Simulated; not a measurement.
This script for an atomisation energy of CH3BrSi, SMILES C[Si]Br with the DFT code, driven from Python holds a mistake.

The script, `ch3brsi_tae.py`:
```python
"""Energy to split CH3BrSi into its atoms."""

from collections import Counter

import dft
from ase import Atoms


def energy_of(molecule, charge=0, unpaired=0):
    calc = (
        molecule.calculation()
        .basis(gaussian="def2-TZVP")
        .functional("r2scan")
    )
    if charge:
        calc = calc.charge(charge)
    if unpaired:
        calc = calc.spin("collinear", total=unpaired)
    report = calc.report
    if report["published_state_doubts"]:
        print("  doubts:", report["published_state_doubts"])
    return report["free_energy_ev"]


def main() -> None:
    atoms = Atoms(["C", "Si", "Br", "H", "H", "H"], positions=[
        (-0.4106, 0.3475, -0.2052),
        (0.0845, -0.7501, 1.1241),
        (2.0296, -1.5965, 0.5728),
        (0.3238, 1.2254, -0.3606),
        (-1.4317, 0.8259, -0.0029),
        (-0.5535, -0.1162, -1.1744),
    ])
    geometry = dft.Crystal.molecule_from_ase(atoms)

    # unpaired electrons of the ground-state atoms
    unpaired = {"C": 2, "Si": 2, "Br": 1, "H": 1}
    counts = Counter(site.symbol for site in geometry.cartesian_sites)
    atom_energy = {s: energy_of(dft.Crystal.molecule().atom(s, (0, 0, 0)), 0, unpaired[s]) for s in counts}
    whole = energy_of(geometry, 0, 0)
    for s, e in atom_energy.items():
        print(f"{s:2s} x{counts[s]}  {e:14.5f} eV")
    print(f"CH3BrSi: {whole:.5f} eV")
    split = sum(counts[s] * e for s, e in atom_energy.items()) - whole
    print(f"atomisation energy (no zero-point term): {split:.3f} eV, {split / sum(counts.values()):.3f} eV an atom")


if __name__ == "__main__":
    main()
```

```console
$ python ch3brsi_tae.py
Traceback (most recent call last):
  File "ch3brsi_tae.py", line 49, in <module>
    main()
    ~~~~^^
  File "ch3brsi_tae.py", line 39, in main
    atom_energy = {s: energy_of(dft.Crystal.molecule().atom(s, (0, 0, 0)), 0, unpaired[s]) for s in counts}
                      ~~~~~~~~~^^^^^^^^^^^^^^^^^^^^^^^^^^^^^^^^^^^^^^^^^^^^^^^^^^^^^^^^^^^^^^
  File "ch3brsi_tae.py", line 19, in energy_of
    report = calc.report
             ^^^^^^^^^^^
AttributeError: 'Calculation' object has no attribute 'report'
$ echo $?
1
```

What is wrong, and how is it mended?

The fault: the calculation is never run. The change:

Script `ch3brsi_tae.py`:
```python
"""Energy to split CH3BrSi into its atoms."""

from collections import Counter

import dft
from ase import Atoms


def energy_of(molecule, charge=0, unpaired=0):
    calc = (
        molecule.calculation()
        .basis(gaussian="def2-TZVP")
        .functional("r2scan")
    )
    if charge:
        calc = calc.charge(charge)
    if unpaired:
        calc = calc.spin("collinear", total=unpaired)
    report = calc.run(threads=1).report
    if report["published_state_doubts"]:
        print("  doubts:", report["published_state_doubts"])
    return report["free_energy_ev"]


def main() -> None:
    atoms = Atoms(["C", "Si", "Br", "H", "H", "H"], positions=[
        (-0.4106, 0.3475, -0.2052),
        (0.0845, -0.7501, 1.1241),
        (2.0296, -1.5965, 0.5728),
        (0.3238, 1.2254, -0.3606),
        (-1.4317, 0.8259, -0.0029),
        (-0.5535, -0.1162, -1.1744),
    ])
    geometry = dft.Crystal.molecule_from_ase(atoms)

    # unpaired electrons of the ground-state atoms
    unpaired = {"C": 2, "Si": 2, "Br": 1, "H": 1}
    counts = Counter(site.symbol for site in geometry.cartesian_sites)
    atom_energy = {s: energy_of(dft.Crystal.molecule().atom(s, (0, 0, 0)), 0, unpaired[s]) for s in counts}
    whole = energy_of(geometry, 0, 0)
    for s, e in atom_energy.items():
        print(f"{s:2s} x{counts[s]}  {e:14.5f} eV")
    print(f"CH3BrSi: {whole:.5f} eV")
    split = sum(counts[s] * e for s, e in atom_energy.items()) - whole
    print(f"atomisation energy (no zero-point term): {split:.3f} eV, {split / sum(counts.values()):.3f} eV an atom")


if __name__ == "__main__":
    main()
```

After the fix:

```console
$ python ch3brsi_tae.py
C  x1     -1029.48623 eV
Si x1     -7873.37530 eV
Br x1    -70044.62756 eV
H  x3       -13.60370 eV
CH3BrSi: -79008.51209 eV
atomisation energy (no zero-point term): 20.212 eV, 3.369 eV an atom
```

What to keep in mind:
- Total energies depend on the basis set; only differences at equal settings carry meaning.
- The geometry is a force-field or estimated start, not a minimum of this method, and the basis set is short of its limit. All parts are taken at fixed geometry, without zero-point energy.
- The spin-orbit lowering of heavy atoms is left out.
- Hardware and time: 15 s on 1 thread of Arm Neoverse V2 (shared host), peak memory 0.24 GiB.
